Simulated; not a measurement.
# BaBr3: one candidate of a structure search, part 2 of 3

The task: take a trial cell of BaBr3 to zero force and stress.

DFT PBE, scalar-relativistic, plane waves, PAW.

**3. Rough relaxation on the coarse mesh**

Contents of input.yaml:

```yaml
crystal:
  lattice:
    - [-4.18999195, 4.18999195, 4.18999195]
    - [4.18999195, -4.18999195, 4.18999195]
    - [4.18999195, 4.18999195, -4.18999195]
  atoms:
    - { symbol: Ba, position: [0.0, 0.0, 0.0] }
    - { symbol: Br, position: [0.0, 0.5, 0.5] }
    - { symbol: Br, position: [0.5, 0.0, 0.5] }
    - { symbol: Br, position: [0.5, 0.5, 0.0] }
basis:
  ecutwfc: 420
kpoints:
  mp_grid: { grid: [4, 4, 4] }
hamiltonian:
  xc: pbe
scf:
  occupations: { method: gaussian, width: 0.1 }
  lower_state_search: "off"
output:
  forces: true
  stress: true
  eigenvalues: true
relax:
  adjacent_minimum: "off"
  f_tol: 0.04
  max_steps: 70
  cell: { stress_tol: 0.4 }
```

On the command line:

```console
$ dft run input.yaml --threads 1 --pin off --max-ram 2048MiB --backend cpu --events-out ev --progress --plain --runs-dir out
```

The log of the run:

```text
Warning: RAYON_NUM_THREADS=1 ignored (pool sized by the plan → 1); use --threads N
Engine: dft, aarch64-unknown-linux-gnu
Pseudopotentials: kind: paw
Pseudopotential: Ba, paw, valence charge 10, recommended cutoff 420 eV (normal), Ba.paw
Pseudopotential: Br, paw, valence charge 7, recommended cutoff 420 eV (normal), Br.paw
Functional definition: PBE
  parameter kappa = 0.804
  parameter beta = 0.06672455060314922
  exchange = pbe_x(kappa = kappa, mu = beta*pi^2/3)
  correlation = pbe_c(beta = beta)
Crystal: 4 atoms, lattice volume = 294.239 Å³
Basis set: ecut = 420 eV, 5775 PW (Γ), exchange–correlation on 100×100×100 points (8 copies of the dense FFT grid, shifted against one another)
Bands: 20, of which v1, the nominal top of the filled ones, is band 16 counted from 1 (15 counted from 0)
Symmetry: 48 space group operations
Space group: Im-3m (ITA 229), of the structure as read, at distance tolerance 6.7e-5 Å
k-points: 8 of 64
Non-local potential: Ba, projectors of the file, l = 0: 3, l = 1: 2, l = 2: 2, l = 3: 2
Non-local potential: Br, projectors of the file, l = 0: 2, l = 1: 2, l = 2: 2
PAW form: soft (Blöchl's): semilocal exchange-correlation on the pseudo side does not see the compensation charge
PAW one-centre angular grid: Ba, 194 points (default); XC on 64 Gauss nodes
PAW one-centre angular grid: Br, 110 points (default); XC on 64 Gauss nodes
Initial density: superposition of atomic densities (neutral atoms: chi_scale 0, normalization atom), corrected by the library's trained network
Initial wavefunctions: pseudopotential atomic-orbital guess
Functional: x = pbe(κ = 0.804, μ = 0.2195149727645171), c = pbe(β = 0.06672455060314922)
SCF iter   1: F=—  HF=-14302.036317 eV  |F-HF|=—  |Δ(HF+E_count)|=         —  Δρ=3.83e-3  dr2=9.23e-2  ethr=1.77e-3  ⟨swp⟩=10.0  Hψ=1018  notcnv=0
preconditioner: auto → LDOS  [insulator: Δε(μ)=0.141 eV  Ē_g=3.584 eV  σ=0.100 eV  W_gap=0.56  n_scr=42 (ndim 8)  ℏωp=8.9 eV  f_vac=0.206  D(μ)=10.46/eV (n_scr^D=78)  ε∞_Penn≈7.2  β→1.0]
SCF iter   2: F=—  HF=-14302.008336 eV  |F-HF|=—  |Δ(HF+E_count)|=   2.80e-2  Δρ=1.04e-3  dr2=4.53e-3  ethr=2.98e-4  ⟨swp⟩=3.6  Hψ=462  notcnv=0
SCF iter   3: F=—  HF=-14302.009781 eV  |F-HF|=—  |Δ(HF+E_count)|=   1.45e-3  Δρ=5.03e-4  dr2=1.34e-3  ethr=1.46e-5  ⟨swp⟩=2.0  Hψ=254  notcnv=0
SCF iter   4: F=—  HF=-14302.009499 eV  |F-HF|=—  |Δ(HF+E_count)|=   2.82e-4  Δρ=1.35e-4  dr2=7.30e-5  ethr=4.33e-6  ⟨swp⟩=2.0  Hψ=307  notcnv=0
SCF iter   5: F=—  HF=-14302.009447 eV  |F-HF|=—  |Δ(HF+E_count)|=   5.20e-5  Δρ=1.96e-5  dr2=1.85e-6  ethr=2.35e-7  ⟨swp⟩=2.6  Hψ=278  notcnv=0
SCF iter   6: F=-14302.009448 eV  HF=-14302.009448 eV  |F-HF|=3.98e-8  |Δ(HF+E_count)|=   3.50e-7  Δρ=4.50e-6  dr2=4.30e-8  ethr=3.23e-10  ⟨swp⟩=5.9  Hψ=969  notcnv=0
SCF 1 converged in 6 iterations: F = -14302.009448 eV  dr2 = 4.30e-8
relax step   1: F+E_penalty+E_count = -14302.00944754 eV  Δ(F+E_penalty+E_count) = +0.000e0 eV  max|allowed force component| = 7.324e-30 eV/Å  Δτ_max = 0.0000 Å  P = -2.920 GPa  Ω = 294.239 Å³  (6 SCF iters, dr2 threshold 1.00e-7 eV, accepted)
Crystal: 4 atoms, lattice volume = 259.473 Å³
Basis set: ecut = 420 eV, 5089 PW (Γ), exchange–correlation on 100×100×100 points (8 copies of the dense FFT grid, shifted against one another)
Initial density: handed on by an earlier stage of this run
Initial wavefunctions: those handed on with the density
iter 1 solved again at ethr=2.52e-4 eV; its pass at ethr=3.10e-3 eV (dr2=7.82e-2 eV) is discarded
SCF iter   1: F=—  HF=-14302.706601 eV  |F-HF|=—  |Δ(HF+E_count)|=         —  Δρ=2.72e-3  dr2=7.74e-2  ethr=2.52e-4  ⟨swp⟩=1.0  Hψ=1169  notcnv=0
preconditioner: auto → LDOS  [insulator: Δε(μ)=0.186 eV  Ē_g=3.461 eV  σ=0.100 eV  W_gap=0.61  n_scr=18 (ndim 8)  ℏωp=9.5 eV  f_vac=0.153  D(μ)=8.39/eV (n_scr^D=54)  ε∞_Penn≈8.5  β→1.0]
SCF iter   2: F=—  HF=-14302.682943 eV  |F-HF|=—  |Δ(HF+E_count)|=   2.37e-2  Δρ=1.72e-3  dr2=1.30e-2  ethr=2.50e-4  ⟨swp⟩=3.4  Hψ=383  notcnv=0
SCF iter   3: F=—  HF=-14302.678359 eV  |F-HF|=—  |Δ(HF+E_count)|=   4.58e-3  Δρ=2.16e-4  dr2=1.44e-4  ethr=4.19e-5  ⟨swp⟩=2.5  Hψ=317  notcnv=0
SCF iter   4: F=—  HF=-14302.678424 eV  |F-HF|=—  |Δ(HF+E_count)|=   6.49e-5  Δρ=6.36e-5  dr2=1.02e-5  ethr=4.63e-7  ⟨swp⟩=2.0  Hψ=302  notcnv=0
SCF iter   5: F=-14302.678444 eV  HF=-14302.678444 eV  |F-HF|=3.28e-8  |Δ(HF+E_count)|=   2.02e-5  Δρ=1.15e-5  dr2=3.57e-7  ethr=1.29e-9  ⟨swp⟩=7.4  Hψ=1028  notcnv=0
SCF 2 converged in 5 iterations: F = -14302.678444 eV  dr2 = 3.57e-7
relax step   2: F+E_penalty+E_count = -14302.67844382 eV  Δ(F+E_penalty+E_count) = -6.690e-1 eV  max|allowed force component| = 3.290e-29 eV/Å  Δτ_max = 0.0000 Å  P = -3.230 GPa  Ω = 259.473 Å³  energy of the carried Pulay correction = +6.967e-4 eV  (5 SCF iters, dr2 threshold 4.00e-7 eV, accepted)
Crystal: 4 atoms, lattice volume = 221.878 Å³
Basis set: ecut = 420 eV, 4321 PW (Γ), exchange–correlation on 100×100×100 points (8 copies of the dense FFT grid, shifted against one another)
iter 1 solved again at ethr=3.97e-4 eV; its pass at ethr=3.10e-3 eV (dr2=1.23e-1 eV) is discarded
SCF iter   1: F=—  HF=-14303.510625 eV  |F-HF|=—  |Δ(HF+E_count)|=         —  Δρ=3.70e-3  dr2=1.24e-1  ethr=3.97e-4  ⟨swp⟩=1.0  Hψ=1192  notcnv=0
preconditioner: auto → LDOS  [insulator: Δε(μ)=0.251 eV  Ē_g=9.192 eV  σ=0.100 eV  W_gap=0.62  n_scr=18 (ndim 8)  ℏωp=13.4 eV  f_vac=0.090  D(μ)=7.73/eV (n_scr^D=54)  ε∞_Penn≈3.1  β→1.0]
SCF iter   2: F=—  HF=-14303.467048 eV  |F-HF|=—  |Δ(HF+E_count)|=   4.36e-2  Δρ=2.11e-3  dr2=1.56e-2  ethr=3.97e-4  ⟨swp⟩=3.6  Hψ=355  notcnv=0
SCF iter   3: F=—  HF=-14303.461846 eV  |F-HF|=—  |Δ(HF+E_count)|=   5.20e-3  Δρ=3.01e-4  dr2=2.28e-4  ethr=5.03e-5  ⟨swp⟩=2.9  Hψ=345  notcnv=0
SCF iter   4: F=—  HF=-14303.461912 eV  |F-HF|=—  |Δ(HF+E_count)|=   6.62e-5  Δρ=7.12e-5  dr2=8.57e-6  ethr=7.34e-7  ⟨swp⟩=2.1  Hψ=282  notcnv=0
SCF iter   5: F=-14303.461940 eV  HF=-14303.461940 eV  |F-HF|=1.30e-7  |Δ(HF+E_count)|=   2.78e-5  Δρ=1.25e-5  dr2=2.85e-7  ethr=1.29e-9  ⟨swp⟩=9.8  Hψ=1041  notcnv=0
SCF 3 converged in 5 iterations: F = -14303.461940 eV  dr2 = 2.85e-7
relax step   3: F+E_penalty+E_count = -14303.46193983 eV  Δ(F+E_penalty+E_count) = -7.835e-1 eV  max|allowed force component| = 6.272e-30 eV/Å  Δτ_max = 0.0000 Å  P = -3.383 GPa  Ω = 221.878 Å³  energy of the carried Pulay correction = +1.556e-3 eV  (5 SCF iters, dr2 threshold 4.00e-7 eV, accepted)
Crystal: 4 atoms, lattice volume = 188.102 Å³
Basis set: ecut = 420 eV, 3589 PW (Γ), exchange–correlation on 100×100×100 points (8 copies of the dense FFT grid, shifted against one another)
iter 1 solved again at ethr=4.54e-4 eV; its pass at ethr=3.10e-3 eV (dr2=1.41e-1 eV) is discarded
SCF iter   1: F=—  HF=-14304.203735 eV  |F-HF|=—  |Δ(HF+E_count)|=         —  Δρ=4.27e-3  dr2=1.42e-1  ethr=4.54e-4  ⟨swp⟩=1.0  Hψ=1166  notcnv=0
preconditioner: auto → LDOS  [insulator: Δε(μ)=0.341 eV  Ē_g=9.621 eV  σ=0.100 eV  W_gap=0.59  n_scr=18 (ndim 8)  ℏωp=14.6 eV  f_vac=0.051  D(μ)=7.67/eV (n_scr^D=54)  ε∞_Penn≈3.3  β→1.0]
SCF iter   2: F=—  HF=-14304.148033 eV  |F-HF|=—  |Δ(HF+E_count)|=   5.57e-2  Δρ=2.18e-3  dr2=1.24e-2  ethr=4.54e-4  ⟨swp⟩=3.4  Hψ=339  notcnv=0
SCF iter   3: F=—  HF=-14304.144846 eV  |F-HF|=—  |Δ(HF+E_count)|=   3.19e-3  Δρ=3.89e-4  dr2=3.27e-4  ethr=4.01e-5  ⟨swp⟩=2.9  Hψ=346  notcnv=0
SCF iter   4: F=—  HF=-14304.144847 eV  |F-HF|=—  |Δ(HF+E_count)|=   1.10e-6  Δρ=6.86e-5  dr2=6.00e-6  ethr=1.05e-6  ⟨swp⟩=2.0  Hψ=267  notcnv=0
SCF iter   5: F=-14304.144873 eV  HF=-14304.144873 eV  |F-HF|=1.37e-7  |Δ(HF+E_count)|=   2.61e-5  Δρ=8.08e-6  dr2=1.08e-7  ethr=1.29e-9  ⟨swp⟩=9.4  Hψ=1023  notcnv=0
SCF 4 converged in 5 iterations: F = -14304.144873 eV  dr2 = 1.08e-7
relax step   4: F+E_penalty+E_count = -14304.14487287 eV  Δ(F+E_penalty+E_count) = -6.829e-1 eV  max|allowed force component| = 6.303e-30 eV/Å  Δτ_max = 0.0000 Å  P = -2.926 GPa  Ω = 188.102 Å³  energy of the carried Pulay correction = +2.443e-3 eV  (5 SCF iters, dr2 threshold 4.00e-7 eV, accepted)
Crystal: 4 atoms, lattice volume = 157.941 Å³
Basis set: ecut = 420 eV, 3055 PW (Γ), exchange–correlation on 100×100×100 points (8 copies of the dense FFT grid, shifted against one another)
iter 1 solved again at ethr=5.06e-4 eV; its pass at ethr=3.10e-3 eV (dr2=1.57e-1 eV) is discarded
SCF iter   1: F=—  HF=-14304.619116 eV  |F-HF|=—  |Δ(HF+E_count)|=         —  Δρ=4.96e-3  dr2=1.59e-1  ethr=5.06e-4  ⟨swp⟩=1.0  Hψ=1173  notcnv=0
preconditioner: auto → LDOS  [insulator: Δε(μ)=0.463 eV  Ē_g=10.079 eV  σ=0.100 eV  W_gap=0.53  n_scr=18 (ndim 8)  ℏωp=15.9 eV  f_vac=0.020  D(μ)=7.59/eV (n_scr^D=78)  ε∞_Penn≈3.5  β→1.0]
SCF iter   2: F=—  HF=-14304.551989 eV  |F-HF|=—  |Δ(HF+E_count)|=   6.71e-2  Δρ=2.14e-3  dr2=8.16e-3  ethr=5.06e-4  ⟨swp⟩=3.6  Hψ=358  notcnv=0
SCF iter   3: F=—  HF=-14304.550989 eV  |F-HF|=—  |Δ(HF+E_count)|=   1.00e-3  Δρ=4.98e-4  dr2=4.48e-4  ethr=2.63e-5  ⟨swp⟩=2.8  Hψ=321  notcnv=0
SCF iter   4: F=—  HF=-14304.550965 eV  |F-HF|=—  |Δ(HF+E_count)|=   2.40e-5  Δρ=7.94e-5  dr2=9.40e-6  ethr=1.45e-6  ⟨swp⟩=2.0  Hψ=282  notcnv=0
SCF iter   5: F=—  HF=-14304.550922 eV  |F-HF|=—  |Δ(HF+E_count)|=   4.34e-5  Δρ=1.03e-5  dr2=1.41e-7  ethr=1.29e-9  ⟨swp⟩=10.1  Hψ=969  notcnv=0
SCF iter   6: F=-14304.550922 eV  HF=-14304.550922 eV  |F-HF|=2.62e-9  |Δ(HF+E_count)|=   2.97e-7  Δρ=1.37e-6  dr2=1.63e-9  ethr=4.55e-10  ⟨swp⟩=2.2  Hψ=597  notcnv=0
SCF 5 converged in 6 iterations: F = -14304.550922 eV  dr2 = 1.63e-9
relax step   5: F+E_penalty+E_count = -14304.55092206 eV  Δ(F+E_penalty+E_count) = -4.060e-1 eV  max|allowed force component| = 2.694e-29 eV/Å  Δτ_max = 0.0000 Å  P = -0.975 GPa  Ω = 157.941 Å³  energy of the carried Pulay correction = +3.345e-3 eV  (6 SCF iters, dr2 threshold 4.00e-7 eV, accepted)
Crystal: 4 atoms, lattice volume = 146.254 Å³
Basis set: ecut = 420 eV, 2899 PW (Γ), exchange–correlation on 100×100×100 points (8 copies of the dense FFT grid, shifted against one another)
iter 1 solved again at ethr=1.02e-4 eV; its pass at ethr=3.10e-3 eV (dr2=3.15e-2 eV) is discarded
SCF iter   1: F=—  HF=-14304.579702 eV  |F-HF|=—  |Δ(HF+E_count)|=         —  Δρ=2.32e-3  dr2=3.21e-2  ethr=1.02e-4  ⟨swp⟩=1.5  Hψ=1055  notcnv=0
preconditioner: auto → LDOS  [metal: Δε(μ)=0.028 eV  Ē_g=10.415 eV  σ=0.100 eV  W_gap=0.16  n_scr=18 (ndim 8)  ℏωp=16.5 eV  f_vac=0.021  D(μ)=7.53/eV (n_scr^D=78)  β→1.0]
SCF iter   2: F=—  HF=-14304.565954 eV  |F-HF|=—  |Δ(HF+E_count)|=   1.37e-2  Δρ=9.69e-4  dr2=1.51e-3  ethr=1.02e-4  ⟨swp⟩=3.1  Hψ=365  notcnv=0
SCF iter   3: F=—  HF=-14304.565845 eV  |F-HF|=—  |Δ(HF+E_count)|=   1.09e-4  Δρ=2.40e-4  dr2=9.71e-5  ethr=4.88e-6  ⟨swp⟩=2.1  Hψ=274  notcnv=0
SCF iter   4: F=—  HF=-14304.565776 eV  |F-HF|=—  |Δ(HF+E_count)|=   6.88e-5  Δρ=3.81e-5  dr2=2.30e-6  ethr=3.13e-7  ⟨swp⟩=2.0  Hψ=258  notcnv=0
SCF iter   5: F=-14304.565779 eV  HF=-14304.565778 eV  |F-HF|=4.25e-8  |Δ(HF+E_count)|=   2.77e-6  Δρ=7.60e-6  dr2=7.91e-8  ethr=1.29e-9  ⟨swp⟩=8.2  Hψ=896  notcnv=0
SCF 6 converged in 5 iterations: F = -14304.565779 eV  dr2 = 7.91e-8
relax step   6: F+E_penalty+E_count = -14304.56577852 eV  Δ(F+E_penalty+E_count) = -1.486e-2 eV  max|allowed force component| = 5.786e-30 eV/Å  Δτ_max = 0.0000 Å  P = +0.708 GPa  Ω = 146.254 Å³  energy of the carried Pulay correction = +3.725e-3 eV  (5 SCF iters, dr2 threshold 4.00e-7 eV, accepted)
Crystal: 4 atoms, lattice volume = 150.953 Å³
iter 1 solved again at ethr=1.63e-5 eV; its pass at ethr=3.10e-3 eV (dr2=5.07e-3 eV) is discarded
SCF iter   1: F=—  HF=-14304.577231 eV  |F-HF|=—  |Δ(HF+E_count)|=         —  Δρ=9.56e-4  dr2=5.72e-3  ethr=1.63e-5  ⟨swp⟩=2.4  Hψ=1134  notcnv=0
preconditioner: auto → LDOS  [insulator: Δε(μ)=0.499 eV  Ē_g=10.434 eV  σ=0.100 eV  W_gap=0.52  n_scr=18 (ndim 8)  ℏωp=16.3 eV  f_vac=0.039  D(μ)=7.57/eV (n_scr^D=78)  ε∞_Penn≈3.4  β→1.0]
SCF iter   2: F=—  HF=-14304.574822 eV  |F-HF|=—  |Δ(HF+E_count)|=   2.41e-3  Δρ=4.15e-4  dr2=3.31e-4  ethr=1.63e-5  ⟨swp⟩=2.4  Hψ=292  notcnv=0
SCF iter   3: F=—  HF=-14304.574723 eV  |F-HF|=—  |Δ(HF+E_count)|=   9.87e-5  Δρ=1.04e-4  dr2=1.84e-5  ethr=1.07e-6  ⟨swp⟩=2.0  Hψ=304  notcnv=0
SCF iter   4: F=—  HF=-14304.574722 eV  |F-HF|=—  |Δ(HF+E_count)|=   1.33e-6  Δρ=1.70e-5  dr2=4.32e-7  ethr=5.94e-8  ⟨swp⟩=2.0  Hψ=259  notcnv=0
SCF iter   5: F=-14304.574722 eV  HF=-14304.574722 eV  |F-HF|=1.54e-8  |Δ(HF+E_count)|=   6.69e-7  Δρ=2.83e-6  dr2=8.69e-9  ethr=1.29e-9  ⟨swp⟩=7.4  Hψ=811  notcnv=0
SCF 7 converged in 5 iterations: F = -14304.574722 eV  dr2 = 8.69e-9
relax step   7: F+E_penalty+E_count = -14304.57472238 eV  Δ(F+E_penalty+E_count) = -8.944e-3 eV  max|allowed force component| = 6.007e-30 eV/Å  Δτ_max = 0.0000 Å  P = -0.064 GPa  Ω = 150.953 Å³  energy of the carried Pulay correction = +3.570e-3 eV  (5 SCF iters, dr2 threshold 4.00e-7 eV, accepted)
Basis set: ecut = 420 eV, 2899 PW (Γ), exchange–correlation on 80×80×80 points (8 copies of the dense FFT grid, shifted against one another)
Initial wavefunctions: pseudopotential atomic-orbital guess (no wavefunctions were taken with the density)
iter 1 solved again at ethr=6.13e-8 eV; its pass at ethr=3.10e-3 eV (dr2=1.90e-5 eV) is discarded
SCF iter   1: F=—  HF=-14304.572359 eV  |F-HF|=—  |Δ(HF+E_count)|=         —  Δρ=1.31e-4  dr2=2.76e-6  ethr=6.13e-8  ⟨swp⟩=5.1  Hψ=1655  notcnv=0
preconditioner: auto → LDOS  [insulator: Δε(μ)=0.500 eV  Ē_g=10.399 eV  σ=0.100 eV  W_gap=0.52  n_scr=18 (ndim 8)  ℏωp=16.3 eV  f_vac=0.036  D(μ)=7.56/eV (n_scr^D=78)  ε∞_Penn≈3.4  β→1.0]
SCF iter   2: F=—  HF=-14304.572379 eV  |F-HF|=—  |Δ(HF+E_count)|=   2.02e-5  Δρ=1.06e-5  dr2=1.51e-7  ethr=8.92e-9  ⟨swp⟩=2.0  Hψ=280  notcnv=0
SCF iter   3: F=—  HF=-14304.572379 eV  |F-HF|=—  |Δ(HF+E_count)|=   5.06e-8  Δρ=2.38e-6  dr2=4.36e-9  ethr=4.86e-10  ⟨swp⟩=2.0  Hψ=274  notcnv=0
SCF iter   4: F=-14304.572379 eV  HF=-14304.572379 eV  |F-HF|=2.29e-10  |Δ(HF+E_count)|=   4.57e-9  Δρ=3.63e-7  dr2=1.79e-10  ethr=8.26e-12  ⟨swp⟩=5.8  Hψ=687  notcnv=0
SCF 8 converged in 4 iterations: F = -14304.572379 eV  dr2 = 1.79e-10
relax step   8: F+E_penalty+E_count = -14304.57237872 eV  Δ(F+E_penalty+E_count) = +2.344e-3 eV  max|allowed force component| = 5.812e-30 eV/Å  Δτ_max = 0.0000 Å  P = -0.068 GPa  Ω = 150.953 Å³  stress off target by 6.80e-2 GPa  SCF on the basis re-selected at this cell (its energy is not comparable with the rows above)  (4 SCF iters)
basis re-selected at this cell: Δ(F+E_penalty+E_count) = +2.344e-3 eV, ΔP = -0.004 GPa vs the last step (what re-selecting the basis moved, of the pressure what is left beyond the Pulay correction that the steps carried, after the strain that the cell walked since its last selection, with what the two solves' SCF thresholds leave and, on support functions, any second-order correction that the steps lacked; it is no measure of the basis error at this ecutwfc). The dense FFT grid was sized anew with the basis: this SCF ran on 40×40×40 points, the steps before it on 50×50×50, so part of this shift can come from that change (see relax.cell in the input reference). This SCF's stress stands 6.80e-2 GPa from its target on what of the cell is left free (relax.cell.stress_tol is 4.00e-1 GPa) and its largest allowed force component is 5.81e-30 eV/Å (relax.f_tol is 4.00e-2 eV/Å): within both
SCF converged after 4 iterations
Free energy (F): -14304.572379 eV
Harris-Foulkes:  -14304.572379 eV  (|F-HF|=2.29e-10)
Internal energy: -14304.534555 eV  (E = F + TS)
E sigma→0 (E₀):  -14304.553467 eV
Entropy (-TS):   -0.037824 eV (-9.456 meV/atom)
Fermi energy:    3.673579 eV
--- Per-component energies (eV) ---
  E_band       = -135.541148
  E_kinetic    = 565.707364
  E_local      = -1000.623895  (includes V_loc(G=0)·N_el)
  E_nonlocal   = 267.286133
  E_hartree    = 273.415474
  E_xc         = -959.873852
  E_vxc        = -443.999337  (∫ρ·V_xc dr)
  E_paw        = -11965.821856  (= ΣΔE_a)
  E_vpaw       = -70.742589  (= ΣTr[D̂ρ^β])
  E_aug_tail   = -0.000002  (compensation charges beyond the density's cutoff)
  E_ewald      = -1484.623921
  E_smearing   = -0.037824  (= −TS)
  E_closure    = -0.000000  (closes the sum)
  Σ components = -14304.572379   (vs F -14304.572379, Δ=0.00e0)
--- Forces (eV/Å), atoms counted from 1 ---
  atom   1  Ba    -0.00000000     0.00000000     0.00000000
  atom   2  Br     0.00000000    -0.00000000    -0.00000000
  atom   3  Br     0.00000000     0.00000000     0.00000000
  atom   4  Br     0.00000000    -0.00000000     0.00000000
  max |Σ_I F_I| component: 1.54e-29 eV/Å
--- Stress (GPa, compression-positive) ---
       -0.067965       0.000000      -0.000000
        0.000000      -0.067965       0.000000
        0.000000       0.000000      -0.067965
  P = ⅓ Tr σ = -0.0680 GPa (-0.680 kbar)
--- Band table (eV; the first three rows and the last of 8) ---
  k-point 0: bands = ["-23.9298", "-10.6944", "-9.9253", "-9.9253", "-9.0920", "-9.0920", "-9.0920", "0.5949", "0.5949", "0.5949", "1.6237", "1.6237", "1.6237", "3.7376", "3.7376", "3.7376", "6.6200", "6.6200", "6.6200", "6.9530"]
  k-point 1: bands = ["-23.9292", "-10.6672", "-10.0634", "-10.0577", "-9.0957", "-8.9533", "-8.9245", "0.5201", "0.8481", "0.9569", "1.2047", "1.3478", "1.6123", "3.0415", "3.1772", "3.7076", "7.0837", "7.1689", "7.3653", "7.7187"]
  k-point 2: bands = ["-23.9286", "-10.6173", "-10.2069", "-10.1594", "-9.0993", "-8.8299", "-8.7870", "0.4496", "0.7386", "1.0430", "1.6032", "1.8162", "1.8183", "1.9011", "2.1096", "3.6768", "7.6703", "7.9856", "8.1736", "8.4849"]
  k-point 7: bands = ["-23.9285", "-10.4183", "-10.4183", "-9.6999", "-9.1098", "-9.1098", "-9.1098", "0.3036", "0.3036", "0.3036", "1.8433", "1.8433", "1.8433", "3.7270", "3.7270", "3.7270", "7.7445", "7.7445", "7.7445", "8.0059"]
--- Relaxed structure (7 steps of the walk, 7 accepted, 1 SCFs on fresh bases) ---
  F+E_penalty+E_count = -14304.57237872 eV   max|allowed force component| = 5.812e-30 eV/Å   (the final SCF, on the basis selected at the relaxed cell)
  cell:  # Å, volume = 150.9529 Å³
    - [-3.3542376979553823, 3.3542376979553823, 3.3542376979553823]
    - [3.3542376979553823, -3.3542376979553823, 3.3542376979553823]
    - [3.3542376979553823, 3.3542376979553823, -3.3542376979553823]
  atoms:
    - { symbol: Ba, position: [-5.685775165760165e-37, -7.481283114543485e-36, -7.810459571683732e-36] }
    - { symbol: Br, position: [5.805569553564452e-34, 0.5, 0.5] }
    - { symbol: Br, position: [0.5, 1.0009280345109226e-34, 0.5] }
    - { symbol: Br, position: [0.5, 0.5, 5.711045161609489e-34] }
```

Wall time 19 s (1 thread of Arm Neoverse V2, shared host); peak memory 0.46 GiB.

The steps of the relaxation:

```csv
step,energy from step 1 (eV/cell),largest force component (eV/Å),pressure (GPa),volume (Å³)
1,0.0000,0.0000,-2.92,294.24
2,-0.6690,0.0000,-3.23,259.47
3,-1.4525,0.0000,-3.38,221.88
4,-2.1354,0.0000,-2.93,188.10
5,-2.5415,0.0000,-0.98,157.94
6,-2.5563,0.0000,0.71,146.25
7,-2.5653,0.0000,-0.06,150.95
8,-2.5629,0.0000,-0.07,150.95
```

Step 1 is the start. Step 8 repeats the geometry before it on a plane-wave basis chosen anew for that cell, so its energy need not be comparable with the rows above.

Lengths and angles in the start's conventional setting:

|  | before | after | change |
| --- | --- | --- | --- |
| a (Å) | 8.380 | 6.708 | -19.9 % |
| b (Å) | 8.380 | 6.708 | -19.9 % |
| c (Å) | 8.380 | 6.708 | -19.9 % |
| volume (Å³/atom) | 73.56 | 37.74 | -48.7 % |
| shortest distance (Å) | 4.190 | 3.354 | -19.9 % |
| space group (0.01 Å) | Im-3m | Im-3m | same |

The run keeps the 48 symmetry operations of the start, so it could not have lowered the symmetry.

(Continued in part 3 of 3.)
